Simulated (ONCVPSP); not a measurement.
# An ONCV potential for phosphorus, from input to tests

Aim: build the potential from the settings below, then test how well it stands in for the atom: other configurations, scattering, ghost states and the plane-wave cutoff that it needs.

Program: ONCVPSP 4.0.1. Reference atom: PBEsol, scalar-relativistic, spherical and spin-unpolarised. All values are calculated.

## (1) Settings

Typed settings, in words:

| Quantity | Value |
| --- | --- |
| element | phosphorus (P, Z = 15) |
| type | optimised norm-conserving Vanderbilt (ONCV) |
| frozen core | [He] |
| valence charge | 13 |
| reference configuration | 2s2 2p6 3s2 3p3 |
| partial waves | 2s+3s: rc 0.75 bohr, ncon 4, nbas 9, qcut 20.7 1/bohr, 2 projectors; 2p+3p: rc 0.95 bohr, ncon 4, nbas 8, qcut 15.6 1/bohr, 2 projectors; d scattering state at 0.14 Ha: rc 0.75 bohr, ncon 5, nbas 8, qcut 13.1 1/bohr, 3 projectors, debl 2.7 Ha |
| local potential | polynomial inside 0.55 bohr (lpopt 5, dvloc0 -1 Ha) |
| core correction | Teter function, fcfact 5.5, rcfact 1.75 |

The nodes and maxima of the atom's own shells, from an earlier all-electron run, set the scale for the radii.

All-electron outer shells of the reference configuration (PBEsol, scalar-relativistic, ld1.x):

```tsv
shell	level (eV)	outermost node (bohr)	outermost maximum (bohr)
1s	-2080.27	–	0.07
2s	-173.57	0.14	0.42
2p	-124.33	–	0.36
3s	-13.92	0.66	1.58
3p	-5.48	0.64	1.83
```

## (2) Generation

Contents of P.dat:

```
# ATOM AND REFERENCE CONFIGURATION
# atsym  z   nc   nv     iexc    psfile
  P 15.00    1    4  -116133      upf
#
#   n    l    f
    1    0    2.00
    2    0    2.00
    2    1    6.00
    3    0    2.00
    3    1    3.00
#
# PSEUDOPOTENTIAL AND OPTIMIZATION
# lmax
    2
#
#   l,   rc,      ep,       ncon, nbas, qcut
    0    0.75    0.00    4    9   20.70
    1    0.95    0.00    4    8   15.60
    2    0.75    0.14    5    8   13.10
#
# LOCAL POTENTIAL
# lloc, lpopt,  rc(5),   dvloc0
    4    5    0.55   -1.00
#
# VANDERBILT-KLEINMAN-BYLANDER PROJECTORs
# l, nproj, debl
    0    2    2.10
    1    2    3.10
    2    3    2.70
#
# MODEL CORE CHARGE
# icmod, fcfact, rcfact
    3    5.50    1.75
#
# LOG DERIVATIVE ANALYSIS
# epsh1, epsh2, depsh
   -8.00    5.00    0.04
#
# OUTPUT GRID
# rlmax, drl
    6.00    0.01
#
# TEST CONFIGURATIONS
# ncnf
    4
# nvcnf
#   n    l    f
    4
    2    0    2.00
    2    1    6.00
    3    0    2.00
    3    1    2.00
#
    4
    2    0    2.00
    2    1    6.00
    3    0    2.00
    3    1    1.00
#
    4
    2    0    2.00
    2    1    6.00
    3    0    2.00
    3    1    0.00
#
    4
    2    0    2.00
    2    1    5.00
    3    0    2.00
    3    1    3.00
#
```

Launch:

```sh
$ oncvpsp.x < P.dat > P.out
```

What the program wrote to P.out (without the consistency checks and plot data):

```text
ONCVPSP  (Optimized Norm-Conservinng Vanderbilt PSeudopotential)
scalar-relativistic version 4.0.1

#   n    l    f        energy (Ha)
    1    0    2.00    -7.6448628E+01
    2    0    2.00    -6.3785399E+00
    2    1    6.00    -4.5690766E+00
    3    0    2.00    -5.1144803E-01
    3    1    3.00    -2.0137692E-01

Reference configufation results
  iterations    25
  all-electron total energy (Ha)   -3.41313405D+02

Begin loop to  construct optimized pseudo wave functions
and semi-local pseudopoentials for all angular momenta

Calculating optimized projector #   1

 for l=   0

    Fraction of norm inside rc  0.857691
    Optimizing pswf for qcut=  20.68 a_B^-1,  ecut= 213.82 Ha
    Residual kinetic energy error=  5.71D-09 Ha

    Energy error per electron        Cutoff
         Ha          eV             Ha
         0.01000     0.27211       82.92
         0.00100     0.02721      113.92
         0.00010     0.00272      138.84
         0.00001     0.00027      159.67

Calculating optimized projector #   2

 for l=   0

    Fraction of norm inside rc  0.040084
    Optimizing pswf for qcut=  20.68 a_B^-1,  ecut= 213.82 Ha
    Residual kinetic energy error=  9.02D-10 Ha

    Energy error per electron        Cutoff
         Ha          eV             Ha
         0.01000     0.27211       46.73
         0.00100     0.02721       93.72
         0.00010     0.00272      125.87
         0.00001     0.00027      150.96

Calculating optimized projector #   1

 for l=   1

    Fraction of norm inside rc  0.950333
    Optimizing pswf for qcut=  15.58 a_B^-1,  ecut= 121.43 Ha
    Residual kinetic energy error=  2.72D-06 Ha

    Energy error per electron        Cutoff
         Ha          eV             Ha
         0.01000     0.27211       80.10
         0.00100     0.02721       94.74
         0.00010     0.00272      106.61
         0.00001     0.00027      115.47

Calculating optimized projector #   2

 for l=   1

    Fraction of norm inside rc  0.038968
    Optimizing pswf for qcut=  15.58 a_B^-1,  ecut= 121.43 Ha
    Residual kinetic energy error=  2.69D-06 Ha

    Energy error per electron        Cutoff
         Ha          eV             Ha
         0.01000     0.27211       65.81
         0.00100     0.02721       86.38
         0.00010     0.00272      101.80
         0.00001     0.00027      114.16

   Wellstate for l =  2  n =  3
     eigenvalue =   0.1400
     asymptotic potential =   0.6400
     half-point radius =  9.7793

   Wellstate for l =  2  n =  4
     eigenvalue =   2.8400
     asymptotic potential =   3.3400
     half-point radius =  2.2671

   Wellstate for l =  2  n =  5
     eigenvalue =   5.5400
     asymptotic potential =   6.0400
     half-point radius =  2.3057

Calculating optimized projector #   1

 for l=   2

    Fraction of norm inside rc  0.002824
    Optimizing pswf for qcut=  13.12 a_B^-1,  ecut=  86.06 Ha
    Residual kinetic energy error=  1.23D-05 Ha

    Energy error per electron        Cutoff
         Ha          eV             Ha
         0.01000     0.27211        9.15
         0.00100     0.02721       29.53
         0.00010     0.00272       58.88
         0.00001     0.00027       89.01

Calculating optimized projector #   2

 for l=   2

    Fraction of norm inside rc  0.061814
    Optimizing pswf for qcut=  13.12 a_B^-1,  ecut=  86.06 Ha
    Residual kinetic energy error=  4.40D-04 Ha

    Energy error per electron        Cutoff
         Ha          eV             Ha
         0.01000     0.27211       46.48
         0.00100     0.02721       76.48
         0.00010     0.00272      103.02
         0.00001     0.00027      238.28

Calculating optimized projector #   3

 for l=   2

    Fraction of norm inside rc  0.062077
    Optimizing pswf for qcut=  13.12 a_B^-1,  ecut=  86.06 Ha
    Residual kinetic energy error=  8.75D-04 Ha

    Energy error per electron        Cutoff
         Ha          eV             Ha
         0.01000     0.27211       54.58
         0.00100     0.02721       84.47
         0.00010     0.00272      113.43
         0.00001     0.00027      441.40

Construct Vanderbilt / Kleinmman-Bylander projectors

B matrix Hermiticity error, ll=   0
   1   2    8.3088E-04

  Orthonormal projector coefficients  2.6483E+01  3.9923E+00

B matrix Hermiticity error, ll=   1
   1   2    4.1371E-04

  Orthonormal projector coefficients -9.6201E+00 -4.0528E+00

B matrix Hermiticity error, ll=   2
   1   2    1.4776E-05
   1   3   -3.4899E-05
   2   3    9.5899E-05

  Orthonormal projector coefficients -2.7146E+02 -1.5880E+01 -2.2037E+00

Model core correction analysis
  based on d2Exc/dn_idn_j

d2excae - all-electron derivatives

   -9.004255D-02   -8.194211D-02   -5.691965D-03   -3.084516D-03
   -8.194336D-02   -9.045604D-02   -6.023858D-03   -4.140305D-03
   -5.691971D-03   -6.023892D-03   -3.594045D-02   -2.851755D-02
   -3.084631D-03   -4.140489D-03   -2.851907D-02   -2.687498D-02

d2excps - pseudofunction derivatives with no core correction

   -8.931503D-02   -8.625354D-02   -6.086370D-03   -3.692456D-03
   -8.625416D-02   -8.861524D-02   -6.099090D-03   -3.982172D-03
   -6.086604D-03   -6.099118D-03   -3.597733D-02   -2.854816D-02
   -3.692655D-03   -3.982361D-03   -2.854968D-02   -2.686776D-02

rms 2nd derivative error    1.624124E-03

rmatch, rhocmatch    0.1825  122.2104

Teter function model core charge with specified parameters

d2excps - pseudofunction derivatives with core correction

   -7.976197D-02   -8.153352D-02   -5.165978D-03   -3.360286D-03
   -8.153308D-02   -8.514222D-02   -5.635821D-03   -3.728490D-03
   -5.165879D-03   -5.635816D-03   -3.589027D-02   -2.851718D-02
   -3.360385D-03   -3.728658D-03   -2.851870D-02   -2.685085D-02

rms 2nd derivative error    2.911306E-03

Pseudoatom total energy -122.552856

Diagnostic tests using Vanderbilt-Kleinman-Bylander pseudopotentials
  1 or more projectors used as specified by nproj input data

   l    rcore       rmatch      e in        delta e   norm test  slope test

   0   0.7535194   0.7763979  -6.3785399  -0.0000033   1.0002179   1.0002387
   0   0.7535194   0.7763979  -0.5114480   0.0000338   1.0001367   1.0001101

   1   0.9515151   0.9804051  -4.5690766  -0.0000093   1.0002045   1.0002093
   1   0.9515151   0.9804051  -0.2013769   0.0000179   1.0000813   1.0000719

   2   0.7535194   0.7763979   0.1400000   0.0000265   1.0001757   1.0001757
   2   0.7535194   0.7763979   2.8400000   0.0000470   1.0002496   1.0002496
   2   0.7535194   0.7763979   5.5400000   0.0000007   1.0003647   1.0003647

 Testing for bound ghosts
   n   l    E NL Schr. Eq   E Basis Diag.   E Cutoff

   1   0       -6.378543       -6.378328    615.00
   2   0       -0.511414        0.136311    615.00

   2   1       -4.569086       -4.569065    335.65
   3   1       -0.201359        0.126609    335.65

       2                       -1.480833    775.05  WARNING - GHOST(-)

 Testing for highly-localized positive-energy ghosts
       l    <radius>/rc     E Basis Diag.   E Cutoff

       2        0.835537      186.216621    775.05  WARNING - GHOST(+)

Test configuration 0

   n   l     f        eae           eps        diff
   1   0  2.0000  -76.44862841
   2   0  2.0000   -6.37853986   -6.37854316   -3.30D-06
   2   1  6.0000   -4.56907659   -4.56908591   -9.31D-06
   3   0  2.0000   -0.51144803   -0.51141423    3.38D-05
   3   1  3.0000   -0.20137692   -0.20135906    1.79D-05

    Total energies and differences
      AE_ref= -3.41313405D+02  AE_tst= -3.41313405D+02  dif=  0.00D+00
      PS_ref= -1.22552856D+02  PS_tst= -1.22552856D+02  dif= -5.68D-14
      PSP excitation error=  5.68D-14

Test configuration 1

   n   l     f        eae           eps        diff
   1   0  2.0000  -76.84685028
   2   0  2.0000   -6.76886262   -6.76863616    2.26D-04
   2   1  6.0000   -4.96014388   -4.95914728    9.97D-04
   3   0  2.0000   -0.85361955   -0.85357989    3.97D-05
   3   1  2.0000   -0.52112793   -0.52106730    6.06D-05

    Total energies and differences
      AE_ref= -3.41313405D+02  AE_tst= -3.40957002D+02  dif=  3.56D-01
      PS_ref= -1.22552856D+02  PS_tst= -1.22196466D+02  dif=  3.56D-01
      PSP excitation error=  1.35D-05

Test configuration 2

   n   l     f        eae           eps        diff
   1   0  2.0000  -77.33751556
   2   0  2.0000   -7.24264896   -7.24210659    5.42D-04
   2   1  6.0000   -5.43541786   -5.43253320    2.88D-03
   3   0  2.0000   -1.24568710   -1.24561764    6.95D-05
   3   1  1.0000   -0.89082118   -0.89063448    1.87D-04

    Total energies and differences
      AE_ref= -3.41313405D+02  AE_tst= -3.40254658D+02  dif=  1.06D+00
      PS_ref= -1.22552856D+02  PS_tst= -1.21494198D+02  dif=  1.06D+00
      PSP excitation error=  8.96D-05

Test configuration 3

   n   l     f        eae           eps        diff
   1   0  2.0000  -77.91121725
   2   0  2.0000   -7.78884826   -7.78787046    9.78D-04
   2   1  6.0000   -5.98397377   -5.97815536    5.82D-03
   3   0  2.0000   -1.67407012   -1.67391635    1.54D-04

    Total energies and differences
      AE_ref= -3.41313405D+02  AE_tst= -3.39162989D+02  dif=  2.15D+00
      PS_ref= -1.22552856D+02  PS_tst= -1.20402782D+02  dif=  2.15D+00
      PSP excitation error=  3.43D-04

Test configuration 4

   n   l     f        eae           eps        diff
   1   0  2.0000  -78.05066261
   2   0  2.0000   -7.51484647   -7.50254820    1.23D-02
   2   1  5.0000   -5.75994733   -5.70000364    5.99D-02
   3   0  2.0000   -0.96969338   -0.97025008   -5.57D-04
   3   1  3.0000   -0.60856833   -0.60687176    1.70D-03

    Total energies and differences
      AE_ref= -3.41313405D+02  AE_tst= -3.36163339D+02  dif=  5.15D+00
      PS_ref= -1.22552856D+02  PS_tst= -1.17429936D+02  dif=  5.12D+00
      PSP excitation error=  2.71D-02
```

It took 4 s on 1 thread, shared host.

All-electron and pseudo partial waves u(r) = r·R(r), from the program's wave files:

```
r (bohr)   2p AE   2p PS
   0.047  0.1693  0.0536
   0.095  0.4909  0.2081
   0.142  0.8005  0.4334
   0.190  1.0536  0.7032
   0.237  1.2266  0.9675
   0.285  1.3320  1.2019
   0.332  1.3762  1.3704
   0.380  1.3754  1.4681
   0.427  1.3412  1.4908
   0.475  1.2826  1.4500
   0.522  1.2101  1.3647
   0.570  1.1271  1.2505
   0.617  1.0415  1.1286
   0.665  0.9534  1.0068
   0.712  0.8688  0.8973
   0.760  0.7858  0.7980
   0.807  0.7089  0.7130
   0.855  0.6356  0.6363
   0.902  0.5693  0.5692
   0.950  0.5072  0.5071
   0.997  0.4518  0.4517
   1.045  0.4007  0.4006
   1.092  0.3556  0.3556
   1.140  0.3143  0.3142
   1.187  0.2782  0.2781
   1.235  0.2452  0.2451
```

Densities times 4π (e/bohr³); a dash where the program caps the true core:

```
r (bohr)  pseudo valence  true core  model core
   0.047           46.57          –       627.2
   0.142           97.54      394.5       355.4
   0.237           141.7       26.4         106
   0.332           137.3      1.859       13.43
   0.427           97.12     0.1352      0.3068
   0.522           54.83    0.01017     0.01342
   0.617           27.28  0.0007872   0.0006066
   0.712           13.27  6.217e-05   0.0005928
   0.807            6.87  4.978e-06   6.359e-06
   0.902           3.961  3.937e-07   3.691e-05
   0.997           2.604          0           0
   1.092            1.96          0           0
   1.187           1.636          0           0
```

## (3) Transferability, from the output's test configurations

Excitation and ionisation energies from 2s2 2p6 3s2 3p3, with the error of the potential.

```csv
valence configuration,charge,ΔE all-electron (eV),error AE − PS (meV)
2s2 2p6 3s2 3p2,+1,9.698,+0.4
2s2 2p6 3s2 3p1,+2,28.810,+2.4
2s2 2p6 3s2 3p0,+3,58.516,+9.3
2s2 2p5 3s2 3p3,+1,140.139,+737
```

## (4) Scattering by logarithmic derivatives

Taken from the files of the generation run. The phase is arctan(r·R′/R) of the radial function R, unwrapped, with energies in Ha. A pole is an energy at which the radial function vanishes at the test radius. The pseudo phase is shifted by a multiple of π to meet the all-electron one at the reference energy. Levels narrower than the energy grid can be missing from the poles. Where the grid stepped over a known ghost or core level, its pole and its step of π were put in at the level's energy. The last column is the largest difference on the grid between −0.5 and +0.5 Ha.

| channel | radius (bohr) | reference (Ha) | poles AE | poles PS | window around the reference with phases within 0.05 rad (Ha) | largest difference near zero (rad) |
| --- | --- | --- | --- | --- | --- | --- |
| s | 0.76 | -0.51 | -3.45 | -3.45 | the whole range | 0.000 |
| p | 0.96 | -0.20 | -3.86 | -3.86 | the whole range | 0.000 |
| d | 0.76 | 0.14 | none | -1.48 | above -1.5 | 0.000 |

Phases (rad) along the scan:

```
E (Ha)    s AE    s PS    d AE    d PS
 -7.96  -0.729  -0.729   1.142   4.284
 -7.24  -1.010  -1.010   1.120   4.261
 -6.52  -1.200  -1.200   1.094   4.235
 -5.80  -1.331  -1.331   1.064   4.206
 -5.08  -1.426  -1.426   1.029   4.171
 -4.36  -1.499  -1.499   0.989   4.130
 -3.64  -1.557  -1.557   0.940   4.081
 -2.92  -1.606  -1.606   0.881   4.023
 -2.20  -1.650  -1.650   0.809   3.951
 -1.48  -1.690  -1.690   0.720   0.720
 -0.76  -1.728  -1.728   0.608   0.608
 -0.04  -1.765  -1.765   0.468   0.468
  0.68  -1.804  -1.804   0.293   0.293
  1.40  -1.844  -1.844   0.086   0.086
  2.12  -1.889  -1.889  -0.144  -0.144
  2.84  -1.938  -1.938  -0.376  -0.376
  3.56  -1.996  -1.995  -0.586  -0.586
  4.28  -2.064  -2.064  -0.765  -0.765
  5.00  -2.147  -2.147  -0.909  -0.909
```

## (5) Plane-wave cutoff and ghosts

From the same output: the cutoffs (Ha) at which the residual kinetic energy of the hardest occupied pseudo-wave falls to 1 and 0.1 mHa per electron are 114 Ha and 139 Ha.

The program's own ghost test: GHOST(-) flagged for d at -40.3 eV; GHOST(+) flagged for d at 5067.2 eV.

Cutoff (Ha) at which the first wave of each channel reaches a given error (Ha per electron):

```
  error      s      p     d
1.0e-02   82.9   80.1   9.2
3.2e-03   99.4   88.1  17.8
1.0e-03  113.9   94.7  29.5
3.2e-04  127.0  100.8  43.6
1.0e-04  138.8  106.6  58.9
3.2e-05  149.7  111.1  73.9
1.0e-05  159.7  115.5  89.0
```

## (6) What came out

| quantity | value |
| --- | --- |
| cutoffs for 1 and 0.1 mHa per electron, occupied waves | 114 Ha and 139 Ha |
| bound ghosts | d at -40.30 eV |
| GHOST(+) flags | d at 5067 eV |
| largest test error (AE − PS) | +737 meV, for 2s2 2p5 3s2 3p3 |
| largest phase difference near zero energy, channels read | 0.000 rad |
| rms error of d²Exc/dn², without and with the model core | 1.62 and 2.91 mHa |

What this shows: A bound ghost (d) makes it unfit for use: electrons can fall into a state that the atom doesn't have. The worst unpolarised test, 2s2 2p5 3s2 3p3, is off by 737 meV on 140.1 eV; by total energies transferability rates as poor. That test lies far up in energy; among those under 40 eV, nearer to bonding, the largest error is 2.4 meV. It counts as very hard, with 114 Ha needed at the looser tolerance. At the looser tolerance the 2s wave is the slowest; 2p needs 95 Ha. Near zero energy the phases of the channels with partial waves agree within 0.001 rad. The pseudo curves have a pole with no partner nearby in the atom's: d at -1.48 Ha. The program also flags highly localised states, GHOST(+) (d). All of this concerns the isolated atom, not yet a solid.
